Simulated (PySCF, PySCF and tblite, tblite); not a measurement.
# C6H10NS+: a path driven as pyramidal inversion, and NMR exchange, part 3 of 3

PySCF and tblite. Atoms count from 0. The steps go on from the part before.

### 10 Shieldings, start: PBE0/pcSseg-1

The job: settings as JSON, then the geometry in Å.

```
{"job": {"kind": "nmr", "xc": "PBE0", "basis": "pcSseg-1", "scf": {"guess": "huckel", "damp": 0.2}, "pop": false}, "charge": 1, "multiplicity": 1}
C     -0.554227     1.838256     0.060895
C     -0.287531     0.686060    -0.866711
C     -1.021927    -0.655769    -0.646611
C     -1.512032    -0.817176     0.706155
N     -1.849713    -0.946062     1.788235
C      0.205430    -1.543040    -0.914572
S      1.387725    -0.147878    -0.748941
C      1.718078    -0.178405     1.024943
H     -1.569011     2.196031    -0.112380
H     -0.481826     1.559816     1.109337
H      0.126455     2.662027    -0.142055
H     -0.362967     1.001615    -1.909013
H     -1.859135    -0.819324    -1.331415
H      0.244863    -1.933207    -1.929664
H      0.386744    -2.346146    -0.203518
H      2.504803    -0.910543     1.192094
H      2.083992     0.802513     1.317466
H      0.831518    -0.442450     1.594099
```

Log:

```text
damping 0.20 in the first 6 cycles
final grid: 143712 points
cycle   1  E = -676.7844102843  dE =  5.280e+00  |g| = 5.520e+00  |ddm| = 6.677e+00
cycle   2  E = -658.8299239648  dE =  1.795e+01  |g| = 9.073e+00  |ddm| = 2.623e+01
cycle   3  E = -631.7473923896  dE =  2.708e+01  |g| = 1.192e+01  |ddm| = 2.780e+01
cycle   4  E = -560.8716431021  dE =  7.088e+01  |g| = 1.627e+01  |ddm| = 4.123e+01
cycle   5  E = -607.2478958660  dE = -4.638e+01  |g| = 1.251e+01  |ddm| = 4.519e+01
cycle   6  E = -490.4315526909  dE =  1.168e+02  |g| = 2.126e+01  |ddm| = 2.787e+01
cycle   7  E = -486.0234900365  dE =  4.408e+00  |g| = 1.766e+01  |ddm| = 3.235e+01
cycle   8  E = -652.9012817934  dE = -1.669e+02  |g| = 7.909e+00  |ddm| = 4.253e+01
cycle   9  E = -653.3009393231  dE = -3.997e-01  |g| = 9.717e+00  |ddm| = 3.596e+01
cycle  10  E = -681.6698526779  dE = -2.837e+01  |g| = 4.324e+00  |ddm| = 1.060e+01
cycle  11  E = -683.8746450081  dE = -2.205e+00  |g| = 3.415e+00  |ddm| = 6.276e+00
cycle  12  E = -686.6028792223  dE = -2.728e+00  |g| = 7.625e-01  |ddm| = 4.872e+00
cycle  13  E = -686.6261290821  dE = -2.325e-02  |g| = 7.303e-01  |ddm| = 1.174e+00
cycle  14  E = -686.7410756324  dE = -1.149e-01  |g| = 1.806e-01  |ddm| = 6.903e-01
cycle  15  E = -686.7485980198  dE = -7.522e-03  |g| = 4.499e-02  |ddm| = 1.862e-01
cycle  16  E = -686.7491302501  dE = -5.322e-04  |g| = 6.760e-03  |ddm| = 4.535e-02
cycle  17  E = -686.7491394739  dE = -9.224e-06  |g| = 2.509e-03  |ddm| = 8.331e-03
cycle  18  E = -686.7491409871  dE = -1.513e-06  |g| = 8.407e-04  |ddm| = 3.221e-03
cycle  19  E = -686.7491411561  dE = -1.690e-07  |g| = 1.725e-04  |ddm| = 9.211e-04
cycle  20  E = -686.7491411635  dE = -7.439e-09  |g| = 3.993e-05  |ddm| = 2.304e-04
cycle  21  E = -686.7491411639  dE = -3.802e-10  |g| = 1.525e-05  |ddm| = 6.024e-05
converged SCF energy = -686.7491411639

GIAO shielding tensors (ppm)
atom      isotropic    diamagn.    paramagn.     s11        s22        s33       span
  0 C      170.631     246.997     -76.366    154.720    169.074    188.098     33.378
  1 C      126.728     256.205    -129.477     82.771    133.663    163.750     80.979
  2 C      152.488     255.145    -102.658    132.237    148.698    176.528     44.290
  3 C       66.174     264.257    -198.083    -50.976    -41.888    291.385    342.361
  4 N      -67.051     336.804    -403.855   -242.373   -222.603    263.823    506.196
  5 C      144.220     254.593    -110.373    121.791    144.031    166.838     45.047
  6 S      386.542    1056.523    -669.981    301.079    337.290    521.257    220.179
  7 C      161.851     254.694     -92.844    143.786    158.022    183.744     39.957
  8 H       29.526      27.835       1.691     25.125     25.712     37.742     12.617
  9 H       29.162      30.594      -1.432     25.565     29.175     32.746      7.182
 10 H       30.032      28.367       1.666     25.487     26.702     37.909     12.422
 11 H       26.741      31.767      -5.026     23.415     26.141     30.666      7.252
 12 H       27.807      29.490      -1.683     22.639     26.479     34.303     11.664
 13 H       27.262      29.738      -2.476     23.856     24.705     33.226      9.370
 14 H       28.266      29.744      -1.478     25.225     25.547     34.026      8.801
 15 H       28.369      28.000       0.369     23.810     24.996     36.302     12.492
 16 H       28.678      29.282      -0.603     23.963     25.857     36.216     12.253
 17 H       27.425      31.880      -4.455     21.391     27.621     33.264     11.873
```

Wall time 38 s (1 thread of Arm Neoverse V2, shared host); peak memory 0.94 GiB.

In short: HOMO -13.60 eV, LUMO -6.22 eV.

### 11 Single-point energy, saddle of leg 1: PBE0/pcSseg-1

The job: settings as JSON, then the geometry in Å.

```
{"job": {"kind": "sp", "xc": "PBE0", "basis": "pcSseg-1", "scf": {"guess": "huckel", "damp": 0.2}, "pop": false}, "charge": 1, "multiplicity": 1}
C     -1.095455     1.866322     0.098458
C     -0.487785     0.812510    -0.729875
C     -1.112821    -0.586328    -0.784333
C     -2.173353    -0.752136     0.193213
N     -2.987302    -0.895228     0.977926
C      0.071613    -1.520084    -0.455148
S      1.105730    -0.104385     0.083569
C      2.734435    -0.327466     0.942590
H     -2.018909     2.180591    -0.400405
H     -1.366148     1.516902     1.093394
H     -0.455929     2.744105     0.166263
H     -0.089901     1.161296    -1.681088
H     -1.522709    -0.783008    -1.782119
H      0.499790    -2.020984    -1.321217
H     -0.131799    -2.236980     0.338563
H      3.374736    -0.893460     0.273108
H      3.118495     0.674580     1.105977
H      2.537311    -0.836249     1.881124
```

Log:

```text
damping 0.20 in the first 6 cycles
final grid: 143712 points
cycle   1  E = -678.0476362415  dE =  4.065e+00  |g| = 5.126e+00  |ddm| = 5.919e+00
cycle   2  E = -663.3343696423  dE =  1.471e+01  |g| = 8.398e+00  |ddm| = 2.476e+01
cycle   3  E = -635.9805422689  dE =  2.735e+01  |g| = 1.108e+01  |ddm| = 2.631e+01
cycle   4  E = -569.9030921065  dE =  6.608e+01  |g| = 1.442e+01  |ddm| = 3.016e+01
cycle   5  E = -605.1226728215  dE = -3.522e+01  |g| = 1.325e+01  |ddm| = 3.193e+01
cycle   6  E = -539.2646303769  dE =  6.586e+01  |g| = 1.851e+01  |ddm| = 2.624e+01
cycle   7  E = -531.5607447750  dE =  7.704e+00  |g| = 1.852e+01  |ddm| = 2.647e+01
cycle   8  E = -639.9498260217  dE = -1.084e+02  |g| = 8.835e+00  |ddm| = 3.594e+01
cycle   9  E = -599.7748725838  dE =  4.017e+01  |g| = 1.248e+01  |ddm| = 4.029e+01
cycle  10  E = -661.5716555070  dE = -6.180e+01  |g| = 7.194e+00  |ddm| = 2.608e+01
cycle  11  E = -675.3154389392  dE = -1.374e+01  |g| = 4.573e+00  |ddm| = 9.338e+00
cycle  12  E = -663.4782583905  dE =  1.184e+01  |g| = 6.279e+00  |ddm| = 1.234e+01
cycle  13  E = -683.2981264781  dE = -1.982e+01  |g| = 2.996e+00  |ddm| = 1.166e+01
cycle  14  E = -686.4936000843  dE = -3.195e+00  |g| = 8.069e-01  |ddm| = 3.179e+00
cycle  15  E = -686.6067698978  dE = -1.132e-01  |g| = 6.051e-01  |ddm| = 1.271e+00
cycle  16  E = -686.6856330150  dE = -7.886e-02  |g| = 2.166e-01  |ddm| = 5.867e-01
cycle  17  E = -686.6887993893  dE = -3.166e-03  |g| = 1.880e-01  |ddm| = 2.838e-01
cycle  18  E = -686.6965843717  dE = -7.785e-03  |g| = 3.014e-02  |ddm| = 1.528e-01
cycle  19  E = -686.6968549318  dE = -2.706e-04  |g| = 1.208e-02  |ddm| = 4.161e-02
cycle  20  E = -686.6968953232  dE = -4.039e-05  |g| = 3.903e-03  |ddm| = 1.753e-02
cycle  21  E = -686.6968988836  dE = -3.560e-06  |g| = 1.368e-03  |ddm| = 4.442e-03
cycle  22  E = -686.6968993589  dE = -4.752e-07  |g| = 3.985e-04  |ddm| = 1.706e-03
cycle  23  E = -686.6968993982  dE = -3.939e-08  |g| = 9.134e-05  |ddm| = 4.309e-04
cycle  24  E = -686.6968994003  dE = -2.012e-09  |g| = 2.954e-05  |ddm| = 1.169e-04
cycle  25  E = -686.6968994004  dE = -1.912e-10  |g| = 1.258e-05  |ddm| = 3.825e-05
converged SCF energy = -686.6968994004
```

It took 28 s on 1 thread of Arm Neoverse V2, shared host; peak memory 0.76 GiB.

In short: HOMO -12.40 eV, LUMO -7.78 eV.

### 12 Shieldings, end: PBE0/pcSseg-1

The job: settings as JSON, then the geometry in Å.

```
{"job": {"kind": "nmr", "xc": "PBE0", "basis": "pcSseg-1", "scf": {"guess": "huckel", "damp": 0.2}, "pop": false}, "charge": 1, "multiplicity": 1}
C     -1.142044     1.703837     0.446334
C     -0.145637     0.778305    -0.205638
C     -0.694022    -0.582752    -0.700097
C     -2.140000    -0.659824    -0.759986
N     -3.277532    -0.725334    -0.784208
C     -0.085535    -1.430092     0.429100
S      0.948793    -0.054794     1.063314
C      2.476993    -0.293706     0.128269
H     -1.827911     2.086406    -0.308496
H     -1.733359     1.194432     1.204068
H     -0.636230     2.551005     0.903730
H      0.462766     1.308744    -0.937924
H     -0.308410    -0.853306    -1.687566
H      0.490773    -2.300836     0.127698
H     -0.810121    -1.719383     1.189568
H      2.275056    -0.583934    -0.897814
H      3.033200     0.640355     0.154054
H      3.060532    -1.061995     0.630025
```

Log:

```text
damping 0.20 in the first 6 cycles
final grid: 143712 points
cycle   1  E = -676.8935264986  dE =  5.221e+00  |g| = 5.499e+00  |ddm| = 7.264e+00
cycle   2  E = -659.4538416067  dE =  1.744e+01  |g| = 8.935e+00  |ddm| = 2.653e+01
cycle   3  E = -639.5812520715  dE =  1.987e+01  |g| = 1.115e+01  |ddm| = 2.773e+01
cycle   4  E = -539.7872862375  dE =  9.979e+01  |g| = 1.987e+01  |ddm| = 3.782e+01
cycle   5  E = -614.6883455176  dE = -7.490e+01  |g| = 1.277e+01  |ddm| = 3.882e+01
cycle   6  E = -316.7492143735  dE =  2.979e+02  |g| = 2.616e+01  |ddm| = 1.098e+02
cycle   7  E = -402.4130403666  dE = -8.566e+01  |g| = 2.643e+01  |ddm| = 1.469e+02
cycle   8  E = -614.3361471650  dE = -2.119e+02  |g| = 1.269e+01  |ddm| = 9.928e+01
cycle   9  E = -614.3585619292  dE = -2.241e-02  |g| = 1.153e+01  |ddm| = 3.096e+01
cycle  10  E = -650.9881546555  dE = -3.663e+01  |g| = 8.437e+00  |ddm| = 2.389e+01
cycle  11  E = -639.9851243522  dE =  1.100e+01  |g| = 8.125e+00  |ddm| = 2.750e+01
cycle  12  E = -670.7878671999  dE = -3.080e+01  |g| = 6.532e+00  |ddm| = 2.972e+01
cycle  13  E = -686.1350833932  dE = -1.535e+01  |g| = 1.620e+00  |ddm| = 1.691e+01
cycle  14  E = -685.5821125639  dE =  5.530e-01  |g| = 2.208e+00  |ddm| = 3.113e+00
cycle  15  E = -686.7012087413  dE = -1.119e+00  |g| = 4.064e-01  |ddm| = 2.495e+00
cycle  16  E = -686.7369909349  dE = -3.578e-02  |g| = 1.868e-01  |ddm| = 4.305e-01
cycle  17  E = -686.7449764288  dE = -7.985e-03  |g| = 6.419e-02  |ddm| = 2.114e-01
cycle  18  E = -686.7460432929  dE = -1.067e-03  |g| = 2.437e-02  |ddm| = 8.095e-02
cycle  19  E = -686.7461881618  dE = -1.449e-04  |g| = 8.798e-03  |ddm| = 3.489e-02
cycle  20  E = -686.7462076151  dE = -1.945e-05  |g| = 2.240e-03  |ddm| = 1.071e-02
cycle  21  E = -686.7462086851  dE = -1.070e-06  |g| = 7.116e-04  |ddm| = 2.011e-03
cycle  22  E = -686.7462087994  dE = -1.143e-07  |g| = 1.848e-04  |ddm| = 7.109e-04
cycle  23  E = -686.7462088073  dE = -7.919e-09  |g| = 5.340e-05  |ddm| = 2.211e-04
cycle  24  E = -686.7462088078  dE = -4.843e-10  |g| = 3.044e-05  |ddm| = 6.499e-05
converged SCF energy = -686.7462088078

GIAO shielding tensors (ppm)
atom      isotropic    diamagn.    paramagn.     s11        s22        s33       span
  0 C      166.256     245.824     -79.568    151.810    168.544    178.415     26.605
  1 C      118.850     255.109    -136.259     83.178    108.094    165.277     82.100
  2 C      157.305     252.806     -95.501    133.743    160.912    177.260     43.517
  3 C       70.413     260.243    -189.830    -44.308    -38.286    293.834    338.142
  4 N      -69.829     337.383    -407.212   -251.614   -226.527    268.654    520.268
  5 C      143.924     254.091    -110.167    122.027    133.282    176.463     54.436
  6 S      419.071    1057.457    -638.386    328.343    391.553    537.318    208.975
  7 C      155.722     253.176     -97.455    137.682    143.951    185.532     47.850
  8 H       29.174      27.997       1.177     24.518     26.295     36.709     12.191
  9 H       29.243      29.759      -0.516     25.766     28.081     33.881      8.114
 10 H       29.570      28.056       1.514     24.881     27.187     36.642     11.761
 11 H       27.536      32.784      -5.248     23.945     27.882     30.781      6.836
 12 H       27.243      29.987      -2.743     22.402     27.810     31.519      9.117
 13 H       28.033      30.069      -2.036     24.357     26.113     33.629      9.271
 14 H       27.368      30.153      -2.785     24.145     25.737     32.221      8.076
 15 H       28.559      30.604      -2.045     23.627     27.797     34.252     10.625
 16 H       28.421      28.370       0.051     23.675     25.362     36.227     12.552
 17 H       28.405      27.442       0.963     23.665     25.060     36.490     12.826
```

It took 39 s on 1 thread of Arm Neoverse V2, shared host; peak memory 0.94 GiB.

In short: HOMO -13.52 eV, LUMO -6.29 eV.

### 13 Second level: PBE0/pcSseg-1 + D3(BJ)

The job: settings as JSON, then the geometry in Å.

```
{"job": {"smiles": "C[C@@H]1[C@H](C#N)C[S@+]1C", "charge": 1, "mult": 1, "motion": "inversion", "what": "onium", "atoms": [6], "drives": [{"terms": [["t", [1, 5, 7, 6], 0.3333333333333333], ["t", [5, 7, 1, 6], 0.3333333333333333], ["t", [7, 1, 5, 6], 0.3333333333333333]], "neg": true, "n": 8}], "study": "path", "level": {"kind": "nmr", "xc": "PBE0", "basis": "pcSseg-1", "wide": true, "scf": {"guess": "huckel", "damp": 0.2}}, "fields": [60, 700, 800], "first": 4, "seed": 148, "kind": "pathvar"}, "charge": 1, "multiplicity": 1}
C     -0.554227     1.838256     0.060895
C     -0.287531     0.686060    -0.866711
C     -1.021927    -0.655769    -0.646611
C     -1.512032    -0.817176     0.706155
N     -1.849713    -0.946062     1.788235
C      0.205430    -1.543040    -0.914572
S      1.387725    -0.147878    -0.748941
C      1.718078    -0.178405     1.024943
H     -1.569011     2.196031    -0.112380
H     -0.481826     1.559816     1.109337
H      0.126455     2.662027    -0.142055
H     -0.362967     1.001615    -1.909013
H     -1.859135    -0.819324    -1.331415
H      0.244863    -1.933207    -1.929664
H      0.386744    -2.346146    -0.203518
H      2.504803    -0.910543     1.192094
H      2.083992     0.802513     1.317466
H      0.831518    -0.442450     1.594099
```

Log:

```text
stationary points (kcal/mol above the start)
  n  kind          group   xTB      DFT    lowest mode
  0  minimum      C1       0.00     0.00      90.2
  1  saddle       C1      42.55    34.08    -610.6
  2  minimum      C1       2.02     2.42      45.1

GFN2-xTB energies: T/K, barrier G, reaction G (kcal/mol), k forward, k back (1/s)
 150.00    39.38     1.73   1.32e-45    4.4e-43
 200.00    39.27     1.68   5.15e-31   3.52e-29
 250.00    39.17     1.63   2.97e-22    7.9e-21
 298.15    39.10     1.58   1.37e-16   1.98e-15
 350.00    39.03     1.54   3.12e-12   2.85e-11
 400.00    38.97     1.50   4.23e-09   2.78e-08
 500.00    38.90     1.42   0.000103    0.00043

PBE0/pcSseg-1 + D3(BJ) energies: T/K, barrier G, reaction G (kcal/mol), k forward, k back (1/s)
 150.00    30.91     2.14   2.91e-33   3.79e-30
 200.00    30.80     2.09   9.28e-22   1.77e-19
 250.00    30.70     2.04   7.54e-15   4.56e-13
 298.15    30.63     1.99   2.21e-10   6.38e-09
 350.00    30.56     1.95   6.06e-07   9.95e-06
 400.00    30.50     1.90    0.00018    0.00197
 500.00    30.43     1.83      0.519       3.27
```

It took 3.4 min on 1 thread of Arm Neoverse V2, shared host; peak memory 1 GiB. This counts the runs that the step sums up.

Barriers by level (kcal/mol; entropies in cal/(mol K)). Zero-point and thermal terms come from xTB in every row. ΔG‡ leaves symmetry out; the rate counts one path; effective ΔG‡, where given, is the barrier that would give that rate by Eyring's equation alone:

```tsv
level	ΔE‡	with zero-point	ΔH‡	ΔS‡	ΔG‡ (298 K)	ΔE of reaction	k at 298 K (1/s)	effective ΔG‡
GFN2-xTB	42.55	39.75	40.05	3.2	39.10	2.02	1.4e-16	39.10
PBE0/pcSseg-1 + D3(BJ)	34.08	31.27	31.58	3.2	30.63	2.42	2.2e-10	30.63
```

### 14 Summary of results

The summary covers parts 1 to 3.

```
                               quantity                               value
       barrier (PBE0/pcSseg-1 + D3(BJ))  ΔE‡ 34.1, ΔG‡(298 K) 30.6 kcal/mol
                     barrier (GFN2-xTB)                   ΔE‡ 42.5 kcal/mol
                          rate at 298 K                         2.2e-10 s⁻¹
                        end of the path         2.4 kcal/mol from the start
stages that failed or stayed incomplete                                   1
```

**Reading.** DFT puts the top 34.1 kcal/mol above the start (xTB: 42.5); the rate from the DFT barrier is 2.2e-10 s⁻¹ at 298 K. An error of 1.4 kcal/mol changes that rate tenfold.
